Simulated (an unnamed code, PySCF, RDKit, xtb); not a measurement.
**BSiH5OF+: from the formula to a structure**

Given the formula BSiH5OF+ (charge +1) and nothing else, which arrangement of the atoms is the most stable in the gas at 298.15 K, and what are its properties?

The funnel: GFN2-xTB relaxations, single points with a density functional, relaxations at PBE0-D3(BJ)/def2-SVP, harmonic vibrations, and a last energy at a higher level. All values are calculated.

7 further runs of the same task are left out: 7 set aside as unsound or not needed.

**1. Possible bonding patterns**

All bonding patterns within simple valence rules are listed by program: one Lewis structure each, at most two rings and one unusual centre or charged pair. O–O, O–halogen and N–halogen bonds and N–N–N chains are not drawn. That gives 12 candidates.

```tsv
label	SMILES	spin
c044	[OH2+][BH2-][SiH+]F	singlet
c121	B[OH+][SiH2]F	singlet
c129	[OH2+]B[SiH2]F	singlet
c183	[OH2+][B@H-](F)[SiH2+]	singlet
c198	[OH2+][SiH+][BH2-]F	singlet
c231	[BH3-][Si+]([OH2+])F	singlet
c262	[BH3-][OH+][SiH+]F	singlet
c354	F[BH2-][OH+][SiH2+]	singlet
c634	FB[OH+][SiH3]	singlet
c665	[OH2+][SiH2]BF	singlet
c785	[OH2+]B(F)[SiH3]	singlet
c924	B[Si@H]([OH2+])F	singlet
```

Candidates are built by distance geometry, with a force field where one applies, in up to four conformers (letters a to d). 11 starts with atoms placed at random are added, to find patterns that the rules miss.

**2. Cheap relaxation of all starts**

All 32 starts are relaxed the same way. One of them, c634b (enumerated, embedded by distance geometry and UFF), in full:

The input, start.xyz:

```xyz
9
c634b
B      0.401093    -0.996623     0.839852
F      0.198805    -0.579396     2.196148
O     -0.678879    -0.861015    -0.146280
Si    -1.798911    -2.119968     0.204114
H      1.493180    -1.255850     0.459720
H     -1.100292    -0.003635    -0.006671
H     -2.398525    -1.859457     1.603485
H     -1.176901    -3.422352     0.150954
H     -2.953027    -2.045154    -0.703258
```

Started as:

```bash
xtb start.xyz --gfn 2 --opt --chrg 1
```

What it wrote, cut to the lines that bear on the results:

```text
* xtb version 6.7.1
[...]
          :  # basis functions                  27          :
[...]
          :  # electrons                        24          :
[...]
          :  Hamiltonian                  GFN2-xTB          :
[...]
          :  net charge                          1          :
          :  unpaired electrons                  0          :
[...]
   *** convergence criteria satisfied after 12 iterations ***
[...]
   *** GEOMETRY OPTIMIZATION CONVERGED AFTER 26 ITERATIONS ***
[...]
   *** convergence criteria satisfied after 3 iterations ***
[...]
         ::                     SUMMARY                     ::
         :::::::::::::::::::::::::::::::::::::::::::::::::::::
         :: total energy             -13.990538884025 Eh    ::
         :: gradient norm              0.000518912108 Eh/a0 ::
         :: HOMO-LUMO gap              5.494789265376 eV    ::
         ::.................................................::
         :: SCC energy               -14.078947171500 Eh    ::
         :: -> isotropic ES            0.156948409765 Eh    ::
         :: -> anisotropic ES         -0.002515441207 Eh    ::
         :: -> anisotropic XC         -0.011107442457 Eh    ::
         :: -> dispersion             -0.003060346226 Eh    ::
         :: repulsion energy           0.088408287475 Eh    ::
         :: add. restraining           0.000000000000 Eh    ::
         :: total charge               1.000000000000 e     ::
         :::::::::::::::::::::::::::::::::::::::::::::::::::::
[...]
        12        2.0000           -0.6418281             -17.4650 (HOMO)
        13                         -0.4398983             -11.9702 (LUMO)
[...]
     #   Z          covCN         q      C6AA      α(0)
     1   5 B        2.456     0.461    17.510     7.468
     2   9 F        0.722    -0.184    11.082     3.931
     3   8 O        2.322    -0.338    19.635     5.985
     4  14 Si       3.497     0.562    99.148    19.275
     5   1 H        0.941     0.013     2.839     2.634
     6   1 H        0.804     0.380     0.524     1.137
     7   1 H        0.920     0.035     2.516     2.481
     8   1 H        0.921     0.038     2.482     2.464
     9   1 H        0.920     0.034     2.532     2.489
[...]
     #   Z sym  total        # sym  WBO       # sym  WBO       # sym  WBO
 ---------------------------------------------------------------------------
     1   5 B    3.219 --     2 F    1.202     3 O    1.036     5 H    0.966
     2   9 F    1.290 --     1 B    1.202
     3   8 O    2.490 --     1 B    1.036     6 H    0.830     4 Si   0.506
     4  14 Si   3.234 --     8 H    0.902     9 H    0.900     7 H    0.900
                             3 O    0.506
     5   1 H    1.000 --     1 B    0.966
     6   1 H    0.856 --     3 O    0.830
     7   1 H    0.999 --     4 Si   0.900
     8   1 H    0.999 --     4 Si   0.902
     9   1 H    0.999 --     4 Si   0.900
 ---------------------------------------------------------------------------
[...]
molecular dipole:
                 x           y           z       tot (Debye)
 q only:       -2.820      -3.347       0.681
   full:       -2.855      -3.025       0.729      10.733
molecular quadrupole (traceless):
[...]
          | TOTAL ENERGY              -13.990538884025 Eh   |
          | GRADIENT NORM               0.000518912108 Eh/α |
          | HOMO-LUMO GAP               5.494789265376 eV   |
           -------------------------------------------------
[...]
```

**3. The minima found**

32 of the 32 relaxations converged; 5 ended on a minimum already found. 27 distinct structures remain, the lowest 22 here:

```tsv
label	start	SMILES after	spin	energy (kcal/mol)	note
c262b	drawn and random	B[OH+][SiH2]F	singlet	0.0	bonds changed
c634b	drawn	FB[OH+][SiH3]	singlet	6.1	
c634a	drawn	FB[OH+][SiH3]	singlet	6.4	
c505	random	OB[F+][SiH3]	singlet	13.3	
c354b	drawn	BF.[OH+]=[SiH2]	singlet	15.3	fell apart
c354a	drawn and random	BF.[OH+]=[SiH2]	singlet	15.4	fell apart
c354c	drawn	BF.[OH+]=[SiH2]	singlet	15.5	fell apart
c075	random	B=[OH+].F[SiH3]	singlet	20.9	fell apart
c142	random	B=[O+][SiH3].F	singlet	26.7	fell apart
c957	random	[BH4][Si]([OH])[F] ‡	singlet	31.0	
c044a	drawn	[OH2][BH2][SiH][F] ‡	singlet	32.9	
c044b	drawn	[OH2][BH2][SiH][F] ‡	singlet	33.9	
c198b	drawn	B[Si@H]([OH2+])F	singlet	42.3	bonds changed
c924a	drawn	B[Si@H]([OH2+])F	singlet	42.5	
c129b	drawn	[OH2+]B[SiH2]F	singlet	47.8	
c665a	drawn	[OH2+][SiH2]BF	singlet	48.9	
c665b	drawn	[OH2+][SiH2]BF	singlet	49.2	
c183a	drawn	[OH2][BH]([F])[SiH2] ‡	singlet	49.9	
c231a	drawn	[BH3][Si]([OH2])[F] ‡	singlet	50.4	
c129a	drawn	[OH2+]B[SiH2]F	singlet	54.0	
c785a	drawn	[OH2+]B(F)[SiH3]	singlet	63.2	
c384	random	BF.[H][H].[O+]#[SiH]	singlet	65.4	fell apart
```

‡ marks the bonded skeleton alone, with all bonds drawn single: no Lewis structure was assigned that passes a check against the bond lengths.

**4. Screening with a density functional**

A choice of the minima (the low ones first, few conformers of a pattern, up to a cap) and the lowest that fell apart get a single point at r2SCAN-D4/def2-SVP on the tight-binding geometry, and one at HF/STO-3G for comparison. The lowest singlets are also tried as triplets at the same geometry (label ending in t). The first, c262b:

The input, input.yaml:

```yaml
crystal:
  periodic: [false, false, false]
  atoms:
    - {symbol: B, position_ang: [-1.386187, 0.696225, 1.847139]}
    - {symbol: F, position_ang: [1.246614, -1.613431, 0.321774]}
    - {symbol: O, position_ang: [-0.512137, -0.235065, 1.358238]}
    - {symbol: Si, position_ang: [0.980458, -0.050390, 0.312977]}
    - {symbol: H, position_ang: [-1.173568, 1.805291, 1.563804]}
    - {symbol: H, position_ang: [1.906363, 0.638168, 1.181716]}
    - {symbol: H, position_ang: [-2.283817, 0.354057, 2.507224]}
    - {symbol: H, position_ang: [-0.693172, -1.160433, 1.597610]}
    - {symbol: H, position_ang: [0.441074, 0.374806, -0.958030]}
basis:
  gaussian:
    orbitals: def2-SVP
total_charge: 1
hamiltonian:
  xc: {name: r2SCAN}
  dispersion: d4
scf:
  lower_state_search: off
output:
  orbitals: {seedname: orbitals}
```

Started as:

```bash
dft run input.yaml --threads 2 --pin off --max-ram 4350MiB --events-out events.jsonl --progress --plain --runs-dir runs
```

What it wrote, cut to the lines that bear on the results:

```text
Warning: RAYON_NUM_THREADS=2 ignored (pool sized by the plan → 2); use --threads N
Functional definition: r2SCAN
  name "r2SCAN"
[...]
931 factors; their error is unknown
[...]
mean field -13383.52731525 eV, -491.8355571548 hartree, gradient 2.7e-6 eV, S^2 0.000000; 0 other end points of the search recorded, 0 dependent functions left out
reference -13383.52732520 eV, -491.8355575205 hartree; 20, 20 occupied and 65, 65 virtual orbitals, 931 factors
Total energy: -13383.55604321 eV, -491.8366128877 hartree
Checks for a lower state left out: stability, starts, cluster_reference, orbital_swaps, neighbouring_geometries, increment
```

Run time: 0.66 s. Hardware: 2 threads of Intel Xeon 6975P-C (Granite Rapids), shared host.

Relative energies in kcal/mol, each column from its lowest structure that stays in one piece:

```tsv
label	SMILES	spin	GFN2-xTB	HF/STO-3G	r2SCAN-D4/def2-SVP
c634b	FB[OH+][SiH3]	singlet	6.1	0.0	0.0
c634a	FB[OH+][SiH3]	singlet	6.4	3.5	0.2
c262b	B[OH+][SiH2]F	singlet	0.0	34.3	12.7
c505	OB[F+][SiH3]	singlet	13.3	25.8	13.9
c354b	BF.[OH+]=[SiH2]	singlet	15.3	76.7	38.2
c262bt	B[OH+][SiH2]F	triplet	–	–	149.7
c634bt	FB[OH+][SiH3]	triplet	–	–	163.0
```

**5. Refinement at PBE0-D3(BJ)/def2-SVP**

4 candidates are relaxed at PBE0-D3(BJ)/def2-SVP (chosen among the lowest in one piece). The first, c634b:

The input, input.yaml:

```yaml
crystal:
  periodic: [false, false, false]
  atoms:
    - {symbol: B, position_ang: [0.494349, -0.859570, 0.841707]}
    - {symbol: F, position_ang: [0.962268, 0.312799, 1.120102]}
    - {symbol: O, position_ang: [-0.863900, -0.915485, 0.600708]}
    - {symbol: Si, position_ang: [-2.016614, -2.345020, 0.177624]}
    - {symbol: H, position_ang: [1.158352, -1.812123, 0.791633]}
    - {symbol: H, position_ang: [-1.294139, -0.044772, 0.675234]}
    - {symbol: H, position_ang: [-2.833429, -2.283936, 1.384431]}
    - {symbol: H, position_ang: [-1.057288, -3.429426, 0.051312]}
    - {symbol: H, position_ang: [-2.563056, -1.765916, -1.044689]}
basis:
  gaussian:
    orbitals: def2-SVP
total_charge: 1
hamiltonian:
  xc: {name: PBE0}
  dispersion: d3bj
scf:
  lower_state_search: off
relax:
  f_tol: 0.003
```

Started as:

```bash
dft run input.yaml --threads 2 --pin off --max-ram 4350MiB --events-out events.jsonl --progress --plain --runs-dir runs
```

What it wrote, cut to the lines that bear on the results:

```text
Warning: RAYON_NUM_THREADS=2 ignored (pool sized by the plan → 2); use --threads N
[...]
Functional definition: PBE0
  name "PBE0"
[...]
887 factors; integrals over basis functions are off by at most 3.9e-4 eV
[...]
mean field -13378.38530018 eV, -491.6465915864 hartree, gradient 6.5e-6 eV, S^2 0.000000; 0 other end points of the search recorded, 0 dependent functions left out
[...]
reference -13378.38532557 eV, -491.6465925194 hartree; 20, 20 occupied and 65, 65 virtual orbitals, 887 factors
relax step   1: F+E_penalty+E_count = -13378.51114536 eV  Δ(F+E_penalty+E_count) = +0.000e0 eV  max|allowed force component| = 1.304e0 eV/Å  Δτ_max = 0.0000 Å  (13 SCF iters, accepted)
[...]
relax step   3: F+E_penalty+E_count = -13378.60691827 eV  Δ(F+E_penalty+E_count) = -2.069e-2 eV  max|allowed force component| = 3.352e-1 eV/Å  Δτ_max = 0.0402 Å  (21 SCF iters, accepted)
[...]
Atom 0 at     0.528340    -0.854175     0.849711 Å, force    -0.000028     0.000238     0.000044 eV/Å
Atom 1 at     1.007562     0.309552     1.121152 Å, force    -0.000281     0.000040    -0.000050 eV/Å
Atom 2 at    -0.884093    -0.866760     0.603708 Å, force     0.000323     0.000101     0.000053 eV/Å
Atom 3 at    -1.997964    -2.305391     0.187478 Å, force    -0.000069    -0.000131    -0.000087 eV/Å
Atom 4 at     1.116388    -1.888906     0.783663 Å, force     0.000218    -0.000536     0.000056 eV/Å
Atom 5 at    -1.295803     0.018254     0.678275 Å, force    -0.000136     0.000145    -0.000027 eV/Å
Atom 6 at    -2.878017    -2.352351     1.372808 Å, force     0.000072    -0.000010     0.000088 eV/Å
Atom 7 at    -0.989439    -3.375048     0.065516 Å, force     0.000021     0.000123     0.000003 eV/Å
Atom 8 at    -2.620432    -1.828624    -1.064248 Å, force    -0.000120     0.000030    -0.000079 eV/Å
Dipole moment:    -0.528064    -0.207505    -0.123433 e Å
Checks for a lower state left out: stability, starts, cluster_reference, orbital_swaps, neighbouring_geometries, increment
```

Run time: 11 s. Hardware: 2 threads of Intel Xeon 6975P-C (Granite Rapids), shared host.

Energy change by step (eV): 0.0000, -0.0751, -0.0958, -0.0948, -0.0988, -0.1006, -0.1011, -0.1012, -0.1012, -0.1012.

After the run. Bond lengths: B1–F2 1.287 Å, B1–O3 1.434 Å, O3–Si4 1.866 Å, B1–H5 1.192 Å, O3–H6 0.979 Å, Si4–H7 1.477 Å, Si4–H8 1.475 Å, Si4–H9 1.477 Å. Some angles: F2–B1–O3 114.3°, B1–O3–Si4 129.3°, F2–B1–H5 127.8°, O3–B1–H5 118.0°, B1–O3–H6 113.2°, Si4–O3–H6 117.6°, O3–Si4–H7 101.6°, O3–Si4–H8 99.7°, O3–Si4–H9 101.1°, H7–Si4–H8 116.8°.

**6. Ranking at PBE0-D3(BJ)/def2-SVP**

```tsv
label	spin	r2SCAN-D4/def2-SVP (kcal/mol)	PBE0-D3(BJ)/def2-SVP, relaxed (kcal/mol)	time
c634a	singlet	0.2	0.0	27 s
c634b	singlet	0.0	0.7	11 s
c262b	singlet	12.7	13.0	14 s
c505	singlet	13.9	13.8	47 s
```

c634a: Bond lengths: B1–F2 1.290 Å, B1–O3 1.429 Å, O3–Si4 1.878 Å, B1–H5 1.193 Å, O3–H6 0.975 Å, Si4–H7 1.476 Å, Si4–H8 1.476 Å, Si4–H9 1.477 Å. Some angles: F2–B1–O3 112.9°, B1–O3–Si4 126.3°, F2–B1–H5 128.0°, O3–B1–H5 119.1°, B1–O3–H6 115.3°, Si4–O3–H6 118.4°, O3–Si4–H7 101.9°, O3–Si4–H8 101.9°, O3–Si4–H9 98.2°, H7–Si4–H8 116.8°.

c634b: Bond lengths: B1–F2 1.287 Å, B1–O3 1.434 Å, O3–Si4 1.866 Å, B1–H5 1.192 Å, O3–H6 0.979 Å, Si4–H7 1.477 Å, Si4–H8 1.475 Å, Si4–H9 1.477 Å. Some angles: F2–B1–O3 114.3°, B1–O3–Si4 129.3°, F2–B1–H5 127.8°, O3–B1–H5 118.0°, B1–O3–H6 113.2°, Si4–O3–H6 117.6°, O3–Si4–H7 101.6°, O3–Si4–H8 99.7°, O3–Si4–H9 101.1°, H7–Si4–H8 116.8°.

c262b: Bond lengths: B1–O3 1.420 Å, F2–Si4 1.594 Å, O3–Si4 1.854 Å, B1–H5 1.197 Å, Si4–H6 1.469 Å, B1–H7 1.194 Å, O3–H8 0.978 Å, Si4–H9 1.469 Å. Some angles: B1–O3–Si4 127.1°, F2–Si4–O3 95.9°, B1–O3–H8 117.1°, Si4–O3–H8 115.8°, O3–B1–H5 114.2°, O3–B1–H7 116.4°, F2–Si4–H6 113.9°, F2–Si4–H9 113.9°, O3–Si4–H6 103.1°, O3–Si4–H9 103.1°.

c505: Bond lengths: B1–F2 1.481 Å, B1–O3 1.293 Å, F2–Si4 1.846 Å, Si4–H5 1.476 Å, Si4–H6 1.474 Å, Si4–H7 1.476 Å, O3–H8 0.967 Å, B1–H9 1.192 Å. Some angles: B1–F2–Si4 135.3°, F2–B1–O3 116.3°, F2–B1–H9 113.6°, O3–B1–H9 130.1°, B1–O3–H8 123.6°, F2–Si4–H5 100.1°, F2–Si4–H6 98.2°, F2–Si4–H7 100.1°, H5–Si4–H6 117.6°, H5–Si4–H7 116.9°.

**7. Harmonic analysis of the finalists**

The lowest few in one piece go on as finalists (c505 drops out). Harmonic vibrations at PBE0-D3(BJ)/def2-SVP test each finalist and give the zero-point energy and the thermal terms. The first, c634a:

The input, input.yaml:

```yaml
crystal:
  periodic: [false, false, false]
  atoms:
    - {symbol: B, position_ang: [0.635266, 1.325879, 0.372691]}
    - {symbol: F, position_ang: [0.361653, 0.065147, 0.361146]}
    - {symbol: O, position_ang: [-0.463244, 2.137344, -0.049493]}
    - {symbol: Si, position_ang: [-2.157736, 1.525440, -0.581429]}
    - {symbol: H, position_ang: [1.659566, 1.851323, 0.684317]}
    - {symbol: H, position_ang: [-0.294674, 3.097377, -0.054046]}
    - {symbol: H, position_ang: [-2.627254, 0.832742, 0.634016]}
    - {symbol: H, position_ang: [-1.825215, 0.678540, -1.743221]}
    - {symbol: H, position_ang: [-2.773613, 2.835436, -0.874169]}
basis:
  gaussian: {orbitals: def2-SVP}
total_charge: 1
hamiltonian: {xc: pbe0, dispersion: d3bj}
scf: {lower_state_search: "off"}
phonons: {}
```

Started as:

```bash
dft run input.yaml --threads 2 --pin off --max-ram 4350MiB --events-out events.jsonl --progress --plain --runs-dir runs
```

What it wrote, cut to the lines that bear on the results:

```text
Warning: RAYON_NUM_THREADS=2 ignored (pool sized by the plan → 2); use --threads N
[... 2 set-up lines as earlier in the session ...]
[...]
888 factors; integrals over basis functions are off by at most 4.3e-4 eV
[...]
mean field -13378.51346554 eV, -491.6513015765 hartree, gradient 3.7e-6 eV, S^2 0.000000; 0 other end points of the search recorded, 0 dependent functions left out
[...]
reference -13378.51349018 eV, -491.6513024818 hartree; 20, 20 occupied and 65, 65 virtual orbitals, 888 factors
[...]
888 factors; integrals over basis functions are off by at most 4.3e-4 eV
mean field -13378.51334259 eV, -491.6512970582 hartree, gradient 1.2e-6 eV, S^2 0.000000; 0 other end points of the search recorded, 0 dependent functions left out
[...]
reference -13378.51336723 eV, -491.6512979637 hartree; 20, 20 occupied and 65, 65 virtual orbitals, 888 factors
[...]
888 factors; integrals over basis functions are off by at most 4.3e-4 eV
[...]
Atom 2 at    -0.463244     2.137344    -0.049493 Å, force    -0.002369     0.001428    -0.000863 eV/Å
Atom 3 at    -2.157736     1.525440    -0.581429 Å, force     0.001502     0.000539     0.000405 eV/Å
Atom 4 at     1.659566     1.851323     0.684317 Å, force    -0.000045    -0.000377     0.000002 eV/Å
Atom 5 at    -0.294674     3.097377    -0.054046 Å, force    -0.000061    -0.002037     0.000081 eV/Å
Atom 6 at    -2.627254     0.832742     0.634016 Å, force    -0.000049    -0.000106     0.000207 eV/Å
Atom 7 at    -1.825215     0.678540    -1.743221 Å, force     0.000033    -0.000081    -0.000211 eV/Å
Atom 8 at    -2.773613     2.835436    -0.874169 Å, force    -0.000138     0.000226    -0.000026 eV/Å
Dipole moment:    -0.125722     0.715001    -0.088105 e Å
Vibrations: 89.15 137.55 187.65 491.39 516.85 537.92 658.20 721.46 891.83 894.83 922.05 922.32 979.40 1097.49 1248.14 1463.62 2311.92 2357.20 2362.60 2789.41 3755.26 cm⁻¹, zero-point energy 1.570647 eV
Checks for a lower state left out: stability, starts, cluster_reference, orbital_swaps, neighbouring_geometries, increment
```

It took 43 s on 2 threads of Intel Xeon 6975P-C (Granite Rapids), shared host.

**8. Zero-point energy and free-energy terms**

At 298.15 K and 1 atm, ideal gas, rigid rotor and harmonic oscillator:

```tsv
label	SMILES	spin	point group	lowest mode (cm⁻¹)	zero-point (kcal/mol)	G − E (kcal/mol)
c634a	FB[OH+][SiH3]	singlet	Cs	89	36.2	17.8
c634b	FB[OH+][SiH3]	singlet	C1	11i	36.1	17.8
c262b	B[OH+][SiH2]F	singlet	Cs	51	36.6	18.1
```

Chiral structures get −RT ln 2 for their mirror image.

c634b keeps an imaginary mode, a small one that points to a nearly free motion; the harmonic terms are rough for it.

**9. Energies at the top level**

Each finalist gets a single point at CCSD(T)/def2-TZVP.

c634a, CCSD(T)/def2-TZVP:

Edit input.yaml of step 7 so:

```diff
@@ -13,6 +13,7 @@
 basis:
-  gaussian: {orbitals: def2-SVP}
+  gaussian:
+    orbitals: def2-TZVP
 total_charge: 1
-hamiltonian: {xc: pbe0, dispersion: d3bj}
-scf: {lower_state_search: "off"}
-phonons: {}
+correlation:
+  method: ccsd_t
+  frozen_orbitals: {O: 1, F: 1, B: 1, Si: 5, H: 0}
```

Started as:

```bash
dft run input.yaml --threads 2 --pin off --max-ram 4350MiB --events-out events.jsonl --progress --plain --runs-dir runs
```

What it wrote, cut to the lines that bear on the results:

```text
Warning: RAYON_NUM_THREADS=2 ignored (pool sized by the plan → 2); use --threads N
Functional definition: HF
  name "HF"
[...]
1080 factors; integrals over basis functions are off by at most 1.4e-3 eV
[...]
mean field -13355.08361148 eV, -490.7902703211 hartree, gradient 1.5e-6 eV, S^2 0.000000; 0 other end points of the search recorded, 0 dependent functions left out
8 core orbitals not correlated: weight in the atoms' cores, before any rotation towards them, 1.000 or more for the frozen orbitals, at most 0.000 for the correlated occupied ones
reference -13355.08361148 eV, -490.7902703211 hartree; 12, 12 occupied and 140, 140 virtual orbitals, 1080 factors
second order -18.64756525 eV of doubles, -0.00000000 eV of singles
cycle   1  -19.03490343 eV  change   -3.9e-1 eV  update   9.4e-2
[...]
cycle   9  -19.60581571 eV  change   -9.0e-6 eV  update   1.3e-5
perturbative correction -0.58330510 eV, -0.0214360671 hartree
Total energy: -13375.27273229 eV, -491.5322068262 hartree
```

Wall time 10 s (2 threads of Intel Xeon 6975P-C (Granite Rapids), shared host); peak memory 1.3 GiB.

**10. c634b at CCSD(T)/def2-TZVP**

The input, input.yaml:

```yaml
crystal:
  periodic: [false, false, false]
  atoms:
    - {symbol: B, position_ang: [0.528340, -0.854175, 0.849711]}
    - {symbol: F, position_ang: [1.007562, 0.309552, 1.121152]}
    - {symbol: O, position_ang: [-0.884093, -0.866760, 0.603708]}
    - {symbol: Si, position_ang: [-1.997964, -2.305391, 0.187478]}
    - {symbol: H, position_ang: [1.116388, -1.888906, 0.783663]}
    - {symbol: H, position_ang: [-1.295803, 0.018254, 0.678275]}
    - {symbol: H, position_ang: [-2.878017, -2.352351, 1.372808]}
    - {symbol: H, position_ang: [-0.989439, -3.375048, 0.065516]}
    - {symbol: H, position_ang: [-2.620432, -1.828624, -1.064248]}
basis:
  gaussian:
    orbitals: def2-TZVP
total_charge: 1
correlation:
  method: ccsd_t
  frozen_orbitals: {O: 1, F: 1, B: 1, Si: 5, H: 0}
```

Started as:

```bash
dft run input.yaml --threads 2 --pin off --max-ram 4350MiB --events-out events.jsonl --progress --plain --runs-dir runs
```

What it wrote, cut to the lines that bear on the results:

```text
Warning: RAYON_NUM_THREADS=2 ignored (pool sized by the plan → 2); use --threads N
[... 2 set-up lines as earlier in the session ...]
[...]
1080 factors; integrals over basis functions are off by at most 1.3e-3 eV
[...]
mean field -13355.05261468 eV, -490.7891312096 hartree, gradient 1.5e-6 eV, S^2 0.000000; 0 other end points of the search recorded, 0 dependent functions left out
8 core orbitals not correlated: weight in the atoms' cores, before any rotation towards them, 1.000 or more for the frozen orbitals, at most 0.000 for the correlated occupied ones
reference -13355.05261468 eV, -490.7891312096 hartree; 12, 12 occupied and 140, 140 virtual orbitals, 1080 factors
second order -18.64919779 eV of doubles, -0.00000000 eV of singles
cycle   1  -19.03555812 eV  change   -3.9e-1 eV  update   9.4e-2
[...]
cycle   9  -19.60651824 eV  change   -4.2e-6 eV  update   1.5e-5
perturbative correction -0.58346578 eV, -0.0214419718 hartree
Total energy: -13375.24259870 eV, -491.5310994371 hartree
```

Run time: 10 s. Hardware: 2 threads of Intel Xeon 6975P-C (Granite Rapids), shared host; peak memory 1.3 GiB.

(Part 1 of 2 ends here.)
